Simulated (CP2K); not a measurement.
# C2H4Sn (SMILES C#[C][SnH3]): a chain of runs, part 2 of 2

CP2K 2026.2. The steps go on from the part before.

### 6 The doublet cation: a geometry optimisation at PM3 (run 5)

Input file calc.inp:

```
&GLOBAL
   PROJECT_NAME calc
   RUN_TYPE GEO_OPT
   PRINT_LEVEL LOW
&END GLOBAL

&FORCE_EVAL
   METHOD Quickstep
   &DFT
      CHARGE 1
      MULTIPLICITY 2
      UKS T
      # Quickstep
      &QS
         METHOD PM3
         EPS_DEFAULT 1.0E-10
         &SE
            &COULOMB
               CUTOFF [angstrom] 50
               RC_RANGE [angstrom] 0
            &END COULOMB
            &EXCHANGE
               CUTOFF [angstrom] 50
               RC_RANGE [angstrom] 0
            &END EXCHANGE
         &END SE
      &END QS
      &POISSON
         PERIODIC NONE
         POISSON_SOLVER ANALYTIC
      &END POISSON
      &SCF
         SCF_GUESS ATOMIC
         EPS_SCF 1.0E-07
         MAX_SCF 40
         &OT
            MINIMIZER CG
            PRECONDITIONER FULL_SINGLE_INVERSE
         &END OT
         &OUTER_SCF
            EPS_SCF 1.0E-07
            MAX_SCF 10
         &END OUTER_SCF
      &END SCF
      &PRINT
         &MOMENTS
            PERIODIC F
            REFERENCE COM
            MAX_MOMENT 1
         &END MOMENTS
         &MULLIKEN OFF
         &END MULLIKEN
         &HIRSHFELD OFF
         &END HIRSHFELD
      &END PRINT
   &END DFT
   &SUBSYS
      &CELL
         ABC 11.5 12.9 10.7
         PERIODIC NONE
      &END CELL
      &COORD
         C      4.481389     4.977135     5.837004
         C      4.988603     6.052639     5.727085
         Sn     5.844865     7.876254     5.541552
         H      4.028700     4.018055     5.935039
         H      5.523879     8.453186     3.984890
         H      5.168848     8.895272     6.709271
         H      7.509355     7.706544     5.785994
      &END COORD
      &TOPOLOGY
         &CENTER_COORDINATES
         &END CENTER_COORDINATES
      &END TOPOLOGY
   &END SUBSYS
&END FORCE_EVAL

# ionic moves
&MOTION
   &GEO_OPT
      OPTIMIZER BFGS
      MAX_ITER 100
      MAX_FORCE 4.5E-04
      RMS_FORCE 3.0E-04
   &END GEO_OPT
   # extra output
   &PRINT
      &TRAJECTORY
         &EACH
            GEO_OPT 1
         &END EACH
      &END TRAJECTORY
      &FORCES ON
         &EACH
            GEO_OPT 1
         &END EACH
      &END FORCES
      &RESTART OFF
      &END RESTART
      &RESTART_HISTORY OFF
      &END RESTART_HISTORY
   &END PRINT
&END MOTION
```

Started as:

```
OMP_NUM_THREADS=1 cp2k.psmp calc.inp > calc.out
```

Log:

```text
CP2K| version string:                                       CP2K version 2026.2
[...]
 GLOBAL| Method name                                                        CP2K
[...]
 GLOBAL| Run type                                                        GEO_OPT
[...]
                             - Atoms:                                          7
[...]
                             - Spherical basis functions:                     16
[...]
 Number of electrons:                                                          8
[...]
     1 OT CG       0.80E-01    0.0     0.19218463       -10.1276197937 -1.01E+01
[...]
  *** SCF run converged in    25 steps ***
[...]
 ENERGY| Total FORCE_EVAL ( QS ) energy [hartree]            -13.451813555011338
[...]
 OPT| Step number                                                              0
[...]
 OPT| Total energy [hartree]                                      -13.4518135550
[...]
 OPT| Step number                                                             16
[...]
 OPT| Total energy [hartree]                                      -13.4624621437
[...]
 OPT| Step number                                                             17
[...]
 OPT| Total energy [hartree]                                      -13.4624624878
[...]
 ***                    GEOMETRY OPTIMIZATION COMPLETED                      ***
[...]
    24 OT CG       0.80E+00    0.0     0.00000008       -13.4624624878 -1.37E-12
  *** SCF run converged in    24 steps ***
  Core-core repulsion energy [eV]:                            576.78969761355188
  Core Hamiltonian energy [eV]:                              -518.19208469987893
  Two-electron integral energy [eV]:                         -849.85969464711059
  Electronic energy [eV]:                                    -943.12193202343417
  Total energy [eV]:                                         -366.33223440988229
  Atomic reference energy [eV]:                               380.63019297099089
  Heat of formation [kcal/mol]:                               329.71878342051360
[...]
 SE_DIPOLE| Moment [Debye]          3.17177847       6.56409314      -0.41646013
 SE_DIPOLE| Derivative [a.u.]       0.00000000       0.00000000       0.00000000
 ENERGY| Total FORCE_EVAL ( QS ) energy [hartree]            -13.462462487795099
[...]
```

It took 21 s on 1 thread of Intel Xeon Platinum 8259CL at 2.50GHz (Skylake/Cascade Lake), shared host; peak memory 0.19 GiB.

The path in brief:

```csv
step,energy from the first frame kept (eV),largest force (eV/Å)
1,0.0000,0.7790
2,-0.0194,0.4839
3,-0.0237,0.1703
4,-0.0247,0.0521
5,-0.0253,0.1184
6,-0.0260,0.1046
7,-0.0263,0.0286
8,-0.0265,0.0394
9,-0.0269,0.1014
10,-0.0272,0.1091
11,-0.0274,0.0546
12,-0.0275,0.0108
13,-0.0276,0.0346
14,-0.0277,0.0427
15,-0.0277,0.0247
16,-0.0277,0.0056
17,-0.0277,0.0103
18,-0.0277,0.0103
```

After the run. Bond lengths: C1–C2 1.265 Å, C2–Sn3 2.084 Å, C1–H4 1.079 Å, Sn3–H5 1.701 Å, Sn3–H6 1.694 Å, Sn3–H7 1.694 Å. Angles: C1–C2–Sn3 179.1°, C2–C1–H4 179.8°, C2–Sn3–H5 99.4°, C2–Sn3–H6 105.3°, C2–Sn3–H7 105.0°, H5–Sn3–H6 113.6°, H5–Sn3–H7 113.4°, H6–Sn3–H7 117.5°.

### 7 Energy and forces at PM3 (run 6)

Input file molecule.inp:

```
&GLOBAL
  PROJECT_NAME molecule
  RUN_TYPE ENERGY_FORCE
  PRINT_LEVEL MEDIUM
&END

&FORCE_EVAL
  METHOD QS
  &DFT
    &QS
      METHOD PM3
      EPS_DEFAULT 1.0E-10
      &SE
        &COULOMB
          CUTOFF [angstrom] 50
          RC_RANGE [angstrom] 0
        &END
        &EXCHANGE
          CUTOFF [angstrom] 50
          RC_RANGE [angstrom] 0
        &END
      &END
    &END
    &POISSON
      PERIODIC NONE
      POISSON_SOLVER ANALYTIC
    &END
    # SCF settings
    &SCF
      SCF_GUESS ATOMIC
      EPS_SCF 1.0E-07
      MAX_SCF 100
      ADDED_MOS 8
      &DIAGONALIZATION
        ALGORITHM STANDARD
      &END
      &MIXING
        METHOD DIRECT_P_MIXING
        ALPHA 0.4
      &END
    &END
    # extra output
    &PRINT
      &MOMENTS
        PERIODIC F
        REFERENCE COM
        MAX_MOMENT 1
      &END
      &MO ON
        ENERGIES T
        OCCUPATION_NUMBERS T
        NDIGITS 6
        &EACH
          QS_SCF 0
        &END
        ADD_LAST NUMERIC
      &END
      &HIRSHFELD OFF
      &END
    &END
  &END
  &SUBSYS
    &CELL
      ABC 11.6 13 10.8
      PERIODIC NONE
    &END
    &COORD
      C      4.447545     4.949686     5.824890
      C      4.992508     6.088481     5.744886
      Sn     5.884592     7.964915     5.580231
      H      3.984492     3.977932     5.896461
      H      5.448095     8.341201     3.979452
      H      5.112781     8.930543     6.737909
      H      7.542434     7.679682     5.777442
    &END
    &TOPOLOGY
      &CENTER_COORDINATES
      &END
    &END
  &END
  &PRINT
    &FORCES ON
    &END
  &END
&END
```

Started as:

```
OMP_NUM_THREADS=1 cp2k.psmp -i molecule.inp -o molecule.out
```

Log:

```text
CP2K| version string:                                       CP2K version 2026.2
[...]
 GLOBAL| Method name                                                        CP2K
[...]
 GLOBAL| Run type                                                   ENERGY_FORCE
[...]
                             - Atoms:                                          7
[...]
                             - Spherical basis functions:                     16
[...]
 Number of electrons:                                                         16
[...]
     1 P_Mix/Diag. 0.40E+00    0.0     0.97309855       -10.0364555055 -1.00E+01
[...]
    17 DIIS/Diag.  0.67E-07    0.0     0.00000009       -13.8419419549 -2.65E-13
  *** SCF run converged in    17 steps ***
  Core-core repulsion energy [eV]:                            576.78970960260176
  Core Hamiltonian energy [eV]:                              -549.58318517775876
  Two-electron integral energy [eV]:                         -807.72984056220014
  Electronic energy [eV]:                                    -953.44810545885889
  Total energy [eV]:                                         -376.65839585625707
  Atomic reference energy [eV]:                               380.63019297099089
  Heat of formation [kcal/mol]:                                91.59182459972190
[...]
 SE_DIPOLE| Moment [Debye]         -0.37826818      -0.72160409      -0.02692729
 SE_DIPOLE| Derivative [a.u.]       0.00000000       0.00000000       0.00000000
 ENERGY| Total FORCE_EVAL ( QS ) energy [hartree]            -13.841941954947881
 FORCES| Atomic forces [hartree/bohr]
 FORCES|   Atom     x               y               z               |f|
 FORCES|      1  5.40543236E-02  1.12708516E-01 -7.62075646E-03   1.25232406E-01
 FORCES|      2 -5.15366966E-02 -1.09180841E-01  9.48384483E-03   1.21105039E-01
 FORCES|      3 -1.23988945E-02 -2.16451267E-02 -3.86542939E-03   2.52425363E-02
 FORCES|      4  4.95847751E-03  1.05961655E-02 -9.34772514E-04   1.17362270E-02
 FORCES|      5  3.07621414E-03  3.49774900E-03  3.39844222E-03   5.76599957E-03
 FORCES|      6  3.05546718E-03  8.38979110E-04 -1.09591040E-03   3.35272803E-03
 FORCES|      7 -1.20889136E-03  3.18455844E-03  6.34581711E-04   3.46489895E-03
 FORCES| Sum     2.70616862E-16  4.92661467E-16 -3.46944695E-18
 FORCES| Total atomic force                                       5.62103945E-16
[...]
```

It took 1.6 s on 1 thread of Intel Xeon Platinum 8259CL at 2.50GHz (Skylake/Cascade Lake), shared host; peak memory 0.19 GiB.

### 8 Results

This closing draws on all 2 parts.

```
                                                               quantity                      value
                                    run 1, PM3: total energy at the end               -13.85451 Eh
                                              run 1, PM3: dipole moment                     0.26 D
                                          run 1, PM3: heat of formation              83.7 kcal/mol
                                    doublet cation, run 3: total energy               -13.45181 Eh
       doublet cation, run 3: heat of formation at this unrelaxed shape             336.4 kcal/mol
                        doublet cation, run 3: largest force on an atom                 6.531 eV/Å
                         doublet cation, run 5: total energy at the end               -13.46246 Eh
                               doublet cation, run 5: heat of formation             329.7 kcal/mol
                                               run 6, PM3: total energy               -13.84194 Eh
                                              run 6, PM3: dipole moment                     0.82 D
                                                run 6, PM3: HOMO energy                  -10.60 eV
                                                run 6, PM3: LUMO energy                   -0.62 eV
                                              run 6, PM3: HOMO–LUMO gap                    9.97 eV
                  run 6, PM3: heat of formation at this unrelaxed shape              91.6 kcal/mol
                                   run 6, PM3: largest force on an atom                 6.440 eV/Å
                                                  doublet cation, run 2  no result (not converged)
                                                  doublet cation, run 4  no result (not converged)
adiabatic ionisation energy (to the doublet cation, no zero-point term)                  10.668 eV
```

**Reading.** The adiabatic ionisation energy (to the doublet cation, no zero-point term) is 10.67 eV (1029 kJ/mol). The optimisation (run 1, PM3) took 6 steps. The optimisation (doublet cation, run 5) took 17 steps. 2 of the 6 runs did not end normally.
